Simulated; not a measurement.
**SiC: how the settings move a single-point run**

Aim: see which settings change the result for SiC, by how much, and at what cost. The cell is built on a prototype (NiAs type) and needn't be the phase found in nature.

Computed with an electronic-structure code (reference: DFT, HSE06, plane waves, PAW, unless a step's input says otherwise).

3 further runs of the same task are left out: 3 that didn't finish.

### 1 The starting structure

Symmetry: P6_3/mmc, No. 194, hexagonal system. Conventional cell: a = 2.857 Å, b = 2.857 Å, c = 4.702 Å, α = 90.00°, β = 90.00°, γ = 120.00°. Around Si (site symmetry -3m) lie 6 C at 2.03 Å. C (site symmetry -6m2) has 6 Si at 2.03 Å as nearest neighbours.

Coordinates:

```
Si C
1.0
     2.85685    0.00000    0.00000
    -1.42843    2.47411    0.00000
     0.00000    0.00000    4.70199
Si C
2 2
Direct
  0.00000 0.00000 0.00000
  0.00000 0.00000 0.50000
  0.33333 0.66667 0.25000
  0.66667 0.33333 0.75000
```

### 2 Reference

Contents of input.yaml:

```yaml
crystal:
  lattice:
    - [2.856852842, 0.0, 0.0]
    - [-1.428426421, 2.474107136, 0.0]
    - [0.0, 0.0, 4.7019938879]
  atoms:
    - { symbol: Si, position: [0.0, 0.0, 0.0] }
    - { symbol: Si, position: [0.0, 0.0, 0.5] }
    - { symbol: C, position: [0.3333333333, 0.6666666667, 0.25] }
    - { symbol: C, position: [0.6666666667, 0.3333333333, 0.75] }
kpoints:
  mp_grid: { grid: [6, 6, 4] }
hamiltonian:
  xc: hse06
scf:
  occupations: { method: fermi_dirac, width: 0.02 }
  n_extra_bands: 5
output:
  forces: true
  stress: true
  eigenvalues: true
  write_density: true
  write_potential: true
  elf: true
  volumetric_format: npy
```

Run with:

```
$ dft run input.yaml --threads 4 --pin off --max-ram 3686MiB --backend cpu --events-out ev --progress --plain --runs-dir out
```

Log (excerpt; [...] marks lines left out):

```text
Warning: output.stress: scf.convergence.dr2_threshold = 1e-7 eV (the SCF's general default) is looser than the 4e-10 eV advised for a printed stress (1e-10 eV for each atom of the cell: 4). What an SCF threshold leaves in a stress goes as its square root, and in the free energy as the [...]
Warning: output.stress: scf.exx.energy_threshold = 1e-6 eV is looser than the 4e-8 eV advised for a stress under a hybrid functional (1e-8 eV for each atom of the cell: 4). Every SCF of the exchange loop can meet its threshold on dr2 while the loop round them stops early: no threshold on [...]
Warning: RAYON_NUM_THREADS=4 ignored (pool sized by the plan → 4); use --threads N
scf.n_extra_bands = 5 over 8 filled bands (N_el = 16.0): the run solves 13 bands
[...]
Pseudopotentials: kind: paw
Pseudopotential: Si, paw, valence charge 4, recommended cutoff 420 eV (normal), Si.paw
Pseudopotential: C, paw, valence charge 4, recommended cutoff 420 eV (normal), C.paw
Functional definition: HSE06
[...]
Crystal: 4 atoms, lattice volume = 33.234 Å³
Basis set: ecut = 420 eV, 651 PW (Γ), exchange–correlation on 40×40×64 points (8 copies of the dense FFT grid, shifted against one another)
Bands: 13, of which v1, the nominal top of the filled ones, is band 8 counted from 1 (7 counted from 0)
Symmetry: 24 space group operations
Space group: P63/mmc (ITA 194), of the structure as read, at distance tolerance 3.2e-5 Å
k-points: 21 of 144
[...]
SCF iter   1: F=—  HF=-1771.169952 eV  |F-HF|=—  |Δ(HF+E_count)|=         —  Δρ=5.71e-3  dr2=1.00e-2  ethr=1.77e-3  ⟨swp⟩=7.7  Hψ=1395  notcnv=0
[...]
Frozen-core exchange: fock
[...]
SCF 2 stopped early in 4 iterations: F = -1772.269512 eV  dr2 = 2.62e-6
hybrid outer 1: dexx = +5.809e-3 eV, tail = 9.61e-6 eV
[...]
Frozen-core exchange: fock
[...]
SCF iter   2: F=-1772.269514 eV  HF=-1772.269514 eV  |F-HF|=1.65e-9  |Δ(HF+E_count)|=   4.77e-8  Δρ=7.72e-6  dr2=6.00e-9  ethr=4.99e-10  ⟨swp⟩=3.5  Hψ=644  notcnv=0
[...]
hybrid outer 2: dexx = +7.155e-8 eV, tail = 1.44e-8 eV, Δε = 1.34e-3 eV (about 7.38e-5 eV left of the loop's levels)
hybrid SCF converged: 2 outer / 6 inner (+7 warm-up), last move |dexx| = 7.15e-8 eV, tail = 1.44e-8 eV
Stability not checked: this state was not tested for a lower state beside it, because the functional holds exact exchange (a hybrid, or Hartree-Fock), whose exchange loop this test does not read (fock_operator; see scf.lower_state_search)
Free energy (F): -1772.269515 eV
Frozen-core exchange: fock
[...]
E sigma→0 (E₀):  -1772.269134 eV
Entropy (-TS):   -0.000761 eV (-0.190 meV/atom)
Fermi energy:    13.428805 eV
[...]
--- Forces (eV/Å), atoms counted from 1 ---
  atom   1  Si    -0.00000000    -0.00000000     0.00000000
  atom   2  Si    -0.00000000    -0.00000000    -0.00000000
  atom   3  C     -0.00000000     0.00000000     0.00000000
  atom   4  C     -0.00000000    -0.00000000    -0.00000000
[...]
--- Stress (GPa, compression-positive) ---
       -4.190335       0.000000      -0.000000
       -0.000000      -4.190335      -0.000000
       -0.000000      -0.000000      -1.296902
  P = ⅓ Tr σ = -3.2259 GPa (-32.259 kbar)
--- Band table (eV; the first three rows and the last of 21) ---
  k-point 0: bands = ["-6.7757", "-1.3949", "0.9311", "12.4944", "12.4944", "13.0714", "13.0714", "13.7262", "19.8650", "20.2833", "22.5268", "22.8682", "22.8682"]
[...]
```

Wall time 6.4 s (4 threads of Arm Neoverse V1, shared host); peak memory 0.7 GiB.

### 3 Changed: exchange pbe, correlation pbe, coeff 0.35, omega 0.3

Edit input.yaml of step 2 so:

```diff
@@ -13,3 +13,3 @@
 hamiltonian:
-  xc: hse06
+  xc: { exchange: pbe, correlation: pbe, exx: { coeff: 0.35, omega: 0.3 } }
 scf:
@@ -21,5 +21 @@
   eigenvalues: true
-  write_density: true
-  write_potential: true
-  elf: true
-  volumetric_format: npy
```

Run with:

```
$ dft run input.yaml --threads 4 --pin off --max-ram 3686MiB --backend cpu --events-out ev --progress --plain --runs-dir out
```

Log (excerpt; [...] marks lines left out):

```text
Warning: output.stress: scf.convergence.dr2_threshold = 1e-7 eV (the SCF's general default) is looser than the 4e-10 eV advised for a printed stress (1e-10 eV for each atom of the cell: 4). What an SCF threshold leaves in a stress goes as its square root, and in the free energy as the [...]
Warning: output.stress: scf.exx.energy_threshold = 1e-6 eV is looser than the 4e-8 eV advised for a stress under a hybrid functional (1e-8 eV for each atom of the cell: 4). Every SCF of the exchange loop can meet its threshold on dr2 while the loop round them stops early: no threshold on [...]
Warning: RAYON_NUM_THREADS=4 ignored (pool sized by the plan → 4); use --threads N
scf.n_extra_bands = 5 over 8 filled bands (N_el = 16.0): the run solves 13 bands
[...]
[... 3 set-up lines as earlier in the session ...]
Functional definition: unnamed
[...]
Crystal: 4 atoms, lattice volume = 33.234 Å³
Basis set: ecut = 420 eV, 651 PW (Γ), exchange–correlation on 40×40×64 points (8 copies of the dense FFT grid, shifted against one another)
[...]
hybrid outer 2: dexx = +2.803e-7 eV, tail = 8.01e-9 eV, Δε = 2.59e-3 eV (about 5.99e-5 eV left of the loop's levels)
hybrid SCF converged: 2 outer / 9 inner (+7 warm-up), last move |dexx| = 2.80e-7 eV, tail = 8.01e-9 eV
Stability not checked: this state was not tested for a lower state beside it, because the functional holds exact exchange (a hybrid, or Hartree-Fock), whose exchange loop this test does not read (fock_operator; see scf.lower_state_search)
Free energy (F): -1772.609820 eV
Frozen-core exchange: fock
[...]
E sigma→0 (E₀):  -1772.609434 eV
Entropy (-TS):   -0.000772 eV (-0.193 meV/atom)
Fermi energy:    13.372737 eV
[...]
--- Forces (eV/Å), atoms counted from 1 ---
  atom   1  Si    -0.00000000    -0.00000000     0.00000000
  atom   2  Si    -0.00000000     0.00000000     0.00000000
  atom   3  C      0.00000000     0.00000000     0.00000000
  atom   4  C      0.00000000    -0.00000000    -0.00000000
[...]
--- Stress (GPa, compression-positive) ---
       -6.363733      -0.000000      -0.000000
        0.000000      -6.363733      -0.000000
       -0.000000      -0.000000      -3.820526
  P = ⅓ Tr σ = -5.5160 GPa (-55.160 kbar)
--- Band table (eV; the first three rows and the last of 21) ---
  k-point 0: bands = ["-7.4027", "-1.8855", "0.6094", "12.4264", "12.4264", "13.0142", "13.0142", "13.6882", "19.9731", "20.3932", "22.7004", "23.0248", "23.0248"]
[...]
```

It took 6.6 s on 4 threads of Arm Neoverse V1, shared host; peak memory 0.7 GiB.

After a change of functional the difference of the totals has no physical meaning; the pressure goes from -3.2 to -5.5 GPa. At this fixed cell a lower pressure means that this functional prefers a smaller volume than the reference.

### 4 Variant: exchange pbe, correlation pbe, coeff 0.3, omega 0.3

Edit input.yaml of step 2 so:

```diff
@@ -13,3 +13,3 @@
 hamiltonian:
-  xc: hse06
+  xc: { exchange: pbe, correlation: pbe, exx: { coeff: 0.3, omega: 0.3 } }
 scf:
@@ -21,5 +21 @@
   eigenvalues: true
-  write_density: true
-  write_potential: true
-  elf: true
-  volumetric_format: npy
```

Run with:

```
$ dft run input.yaml --threads 4 --pin off --max-ram 3686MiB --backend cpu --events-out ev --progress --plain --runs-dir out
```

Log (excerpt; [...] marks lines left out):

```text
Warning: output.stress: scf.convergence.dr2_threshold = 1e-7 eV (the SCF's general default) is looser than the 4e-10 eV advised for a printed stress (1e-10 eV for each atom of the cell: 4). What an SCF threshold leaves in a stress goes as its square root, and in the free energy as the [...]
Warning: output.stress: scf.exx.energy_threshold = 1e-6 eV is looser than the 4e-8 eV advised for a stress under a hybrid functional (1e-8 eV for each atom of the cell: 4). Every SCF of the exchange loop can meet its threshold on dr2 while the loop round them stops early: no threshold on [...]
Warning: RAYON_NUM_THREADS=4 ignored (pool sized by the plan → 4); use --threads N
scf.n_extra_bands = 5 over 8 filled bands (N_el = 16.0): the run solves 13 bands
[...]
[... 4 set-up lines as earlier in the session ...]
[...]
Crystal: 4 atoms, lattice volume = 33.234 Å³
Basis set: ecut = 420 eV, 651 PW (Γ), exchange–correlation on 40×40×64 points (8 copies of the dense FFT grid, shifted against one another)
[...]
hybrid outer 2: dexx = +1.503e-7 eV, tail = 2.33e-8 eV, Δε = 1.97e-3 eV (about 1.03e-4 eV left of the loop's levels)
hybrid SCF converged: 2 outer / 9 inner (+7 warm-up), last move |dexx| = 1.50e-7 eV, tail = 2.33e-8 eV
Stability not checked: this state was not tested for a lower state beside it, because the functional holds exact exchange (a hybrid, or Hartree-Fock), whose exchange loop this test does not read (fock_operator; see scf.lower_state_search)
Free energy (F): -1772.390087 eV
Frozen-core exchange: fock
[...]
E sigma→0 (E₀):  -1772.389705 eV
Entropy (-TS):   -0.000763 eV (-0.191 meV/atom)
Fermi energy:    13.453580 eV
[...]
--- Forces (eV/Å), atoms counted from 1 ---
  atom   1  Si    -0.00000000    -0.00000000     0.00000000
  atom   2  Si    -0.00000000    -0.00000000    -0.00000000
  atom   3  C      0.00000000     0.00000000     0.00000000
  atom   4  C     -0.00000000    -0.00000000    -0.00000000
[...]
--- Stress (GPa, compression-positive) ---
       -4.982142       0.000000      -0.000000
       -0.000000      -4.982142      -0.000000
       -0.000000      -0.000000      -2.293514
  P = ⅓ Tr σ = -4.0859 GPa (-40.859 kbar)
--- Band table (eV; the first three rows and the last of 21) ---
  k-point 0: bands = ["-6.9849", "-1.5401", "0.8730", "12.5195", "12.5195", "13.1005", "13.1005", "13.7485", "19.8660", "20.2821", "22.5486", "22.8839", "22.8839"]
[...]
```

Wall time 6.4 s (4 threads of Arm Neoverse V1, shared host); peak memory 0.7 GiB.

Total energies don't compare across a change of functional; the pressure goes from -3.2 to -4.1 GPa. At this fixed cell a lower pressure means that this functional prefers a smaller volume than the reference.

### 5 Variant: mp_grid.shift [0.5, 0.5, 0.5]

Edit input.yaml of step 2 so:

```diff
@@ -11,3 +11,3 @@
 kpoints:
-  mp_grid: { grid: [6, 6, 4] }
+  mp_grid: { grid: [6, 6, 4], shift: [0.5, 0.5, 0.5] }
 hamiltonian:
@@ -21,5 +21 @@
   eigenvalues: true
-  write_density: true
-  write_potential: true
-  elf: true
-  volumetric_format: npy
```

Run with:

```
$ dft run input.yaml --threads 4 --pin off --max-ram 3686MiB --backend cpu --events-out ev --progress --plain --runs-dir out
```

Log (excerpt; [...] marks lines left out):

```text
Warning: crystal.symmetry: narrowed to the stabiliser of the k-point mesh — unitary ops 24 → 8; excluded 16 operations that carry a point of the 6×6×4 mesh (shift [0.5, 0.5, 0.5]) off the mesh (the run samples exactly the mesh kpoints.mp_grid names, as under crystal.symmetry.detect: [...]
Warning: output.stress: scf.convergence.dr2_threshold = 1e-7 eV (the SCF's general default) is looser than the 4e-10 eV advised for a printed stress (1e-10 eV for each atom of the cell: 4). What an SCF threshold leaves in a stress goes as its square root, and in the free energy as the [...]
Warning: output.stress: scf.exx.energy_threshold = 1e-6 eV is looser than the 4e-8 eV advised for a stress under a hybrid functional (1e-8 eV for each atom of the cell: 4). Every SCF of the exchange loop can meet its threshold on dr2 while the loop round them stops early: no threshold on [...]
Warning: RAYON_NUM_THREADS=4 ignored (pool sized by the plan → 4); use --threads N
scf.n_extra_bands = 5 over 8 filled bands (N_el = 16.0): the run solves 13 bands
[...]
[... 4 set-up lines as earlier in the session ...]
[...]
SCF iter   4: F=-1772.272842 eV  HF=-1772.272842 eV  |F-HF|=1.16e-9  |Δ(HF+E_count)|=   3.66e-9  Δρ=2.34e-6  dr2=1.60e-9  ethr=6.61e-11  ⟨swp⟩=3.0  Hψ=734  notcnv=0
[...]
hybrid outer 2: dexx = +1.008e-7 eV, tail = 4.47e-9 eV, Δε = 1.20e-3 eV (about 3.61e-5 eV left of the loop's levels), ΔF = 7.37e-4 eV/Å (tail 1.53e-4)
hybrid SCF converged: 2 outer / 10 inner (+7 warm-up), last move |dexx| = 1.01e-7 eV, tail = 4.47e-9 eV
Stability not checked: this state was not tested for a lower state beside it, because the functional holds exact exchange (a hybrid, or Hartree-Fock), whose exchange loop this test does not read (fock_operator; see scf.lower_state_search)
Free energy (F): -1772.272842 eV
Frozen-core exchange: fock
[...]
E sigma→0 (E₀):  -1772.272842 eV
Entropy (-TS):   -0.000000 eV (-0.000 meV/atom)
Fermi energy:    13.613505 eV
[...]
--- Forces (eV/Å), atoms counted from 1 ---
  atom   1  Si    -0.00000000    -0.00000000     0.00000000
  atom   2  Si    -0.00000000     0.00000000     0.00000000
  atom   3  C     -0.00256973     0.00148364    -0.00000000
  atom   4  C      0.00256973    -0.00148364     0.00000000
[...]
--- Stress (GPa, compression-positive) ---
       -5.687220       0.422044      -0.000000
        0.422044      -5.199886       0.000000
       -0.000000       0.000000      -1.839147
  P = ⅓ Tr σ = -4.2421 GPa (-42.421 kbar)
--- Band table (eV; the first three rows and the last of 24) ---
  k-point 0: bands = ["-6.1833", "-1.6617", "2.2865", "10.0885", "10.2287", "12.4691", "12.7946", "13.0175", "20.1215", "20.8733", "21.6056", "21.6575", "23.0207"]
[...]
```

It took 8.3 s on 4 threads of Arm Neoverse V1, shared host; peak memory 0.74 GiB.

Changing the k-point mesh moves the energy by -0.8 meV/atom, and the pressure goes from -3.2 to -4.2 GPa and a gap of 0.61 eV opens on the mesh. Sampling errors of the energy have no fixed sign. A gap read on a mesh depends on which points the mesh holds, and a coarse mesh shifts the density too.

### 6 Variant: ecutwfc 500

Edit input.yaml of step 2 so:

```diff
@@ -21,5 +21,3 @@
   eigenvalues: true
-  write_density: true
-  write_potential: true
-  elf: true
-  volumetric_format: npy
+basis:
+  ecutwfc: 500
```

Run with:

```
$ dft run input.yaml --threads 4 --pin off --max-ram 3686MiB --backend cpu --events-out ev --progress --plain --runs-dir out
```

Log (excerpt; [...] marks lines left out):

```text
Warning: output.stress: scf.convergence.dr2_threshold = 1e-7 eV (the SCF's general default) is looser than the 4e-10 eV advised for a printed stress (1e-10 eV for each atom of the cell: 4). What an SCF threshold leaves in a stress goes as its square root, and in the free energy as the [...]
Warning: output.stress: scf.exx.energy_threshold = 1e-6 eV is looser than the 4e-8 eV advised for a stress under a hybrid functional (1e-8 eV for each atom of the cell: 4). Every SCF of the exchange loop can meet its threshold on dr2 while the loop round them stops early: no threshold on [...]
Warning: RAYON_NUM_THREADS=4 ignored (pool sized by the plan → 4); use --threads N
scf.n_extra_bands = 5 over 8 filled bands (N_el = 16.0): the run solves 13 bands
[...]
[... 4 set-up lines as earlier in the session ...]
[...]
Crystal: 4 atoms, lattice volume = 33.234 Å³
Basis set: ecut = 500 eV, 833 PW (Γ), exchange–correlation on 48×48×72 points (8 copies of the dense FFT grid, shifted against one another)
[...]
hybrid outer 2: dexx = +5.848e-8 eV, tail = 1.21e-8 eV, Δε = 1.26e-3 eV (about 7.71e-5 eV left of the loop's levels)
hybrid SCF converged: 2 outer / 6 inner (+7 warm-up), last move |dexx| = 5.85e-8 eV, tail = 1.21e-8 eV
Stability not checked: this state was not tested for a lower state beside it, because the functional holds exact exchange (a hybrid, or Hartree-Fock), whose exchange loop this test does not read (fock_operator; see scf.lower_state_search)
Free energy (F): -1772.273290 eV
Frozen-core exchange: fock
[...]
E sigma→0 (E₀):  -1772.272909 eV
Entropy (-TS):   -0.000761 eV (-0.190 meV/atom)
Fermi energy:    13.428622 eV
[...]
--- Forces (eV/Å), atoms counted from 1 ---
  atom   1  Si    -0.00000000    -0.00000000     0.00000000
  atom   2  Si    -0.00000000    -0.00000000     0.00000000
  atom   3  C      0.00000000     0.00000000     0.00000000
  atom   4  C      0.00000000    -0.00000000    -0.00000000
[...]
--- Stress (GPa, compression-positive) ---
       -4.182905      -0.000000      -0.000000
       -0.000000      -4.182905      -0.000000
       -0.000000      -0.000000      -1.294320
  P = ⅓ Tr σ = -3.2200 GPa (-32.200 kbar)
--- Band table (eV; the first three rows and the last of 21) ---
  k-point 0: bands = ["-6.7754", "-1.3945", "0.9311", "12.4943", "12.4943", "13.0714", "13.0714", "13.7259", "19.8649", "20.2838", "22.5275", "22.8675", "22.8675"]
[...]
```

It took 8 s on 4 threads of Arm Neoverse V1, shared host; peak memory 0.87 GiB.

Changing the cutoff moves the energy by -0.9 meV/atom. More plane waves (500 against 420 eV) lower the energy, so the reference carries about that much basis error.

### 7 All runs together

| run | ending | energy change | pressure (GPa) | gap (eV) | force (eV/Å) | cycles | time |
| --- | --- | --- | --- | --- | --- | --- | --- |
| reference | converged | 0 | -3.2 | 0.00 | 0.00 | 13 | 6.4 s |
| 1: exchange pbe, correlation pbe, coeff 0.35, omega 0.3 | converged | not comparable | -5.5 | 0.00 | 0.00 | 16 | 6.6 s |
| 2: exchange pbe, correlation pbe, coeff 0.3, omega 0.3 | converged | not comparable | -4.1 | 0.00 | 0.00 | 16 | 6.4 s |
| 3: mp_grid.shift [0.5, 0.5, 0.5] | converged | -0.8 meV/atom | -4.2 | 0.61 | 0.00 | 17 | 8.3 s |
| 4: ecutwfc 500 | converged | -0.9 meV/atom | -3.2 | 0.00 | 0.00 | 13 | 8 s |

Times don't compare one to one where runs were asked for different outputs or read a saved state (see the inputs); cycles may leave out searches for a lower state.

Residual by cycle in the longest SCF loop of each run; runs are numbered as in the table. The quantity is the density residual dr2, in eV.

| cycle | reference | run 1 | run 2 | run 3 | run 4 |
| --- | --- | --- | --- | --- | --- |
| 1 | 0.01 | 0.0105 | 0.0102 | 0.00579 | 0.0101 |
| 2 | 0.00103 | 0.00107 | 0.00105 | 8.6e-4 | 0.00103 |
| 3 | 8.6e-5 | 9.2e-5 | 8.9e-5 | 1.6e-5 | 8.8e-5 |
| 4 | 2.2e-6 | 2.2e-6 | 2.2e-6 | 2.2e-6 | 2.3e-6 |
| 5 | 3.3e-7 | 3.8e-7 | 3.2e-7 | 1.3e-7 | 3.3e-7 |
| 6 | 1.6e-9 | 1.3e-9 | 1.3e-9 | 8.8e-9 | 1.5e-9 |
| 7 | 3.2e-11 | 4.4e-11 | 3.6e-11 | 7.6e-10 | 6.1e-11 |

Of the converged runs whose energies compare with the reference's, «ecutwfc 500» moves the energy most (-0.9 meV/atom) and «mp_grid.shift [0.5, 0.5, 0.5]» least (-0.8 meV/atom).
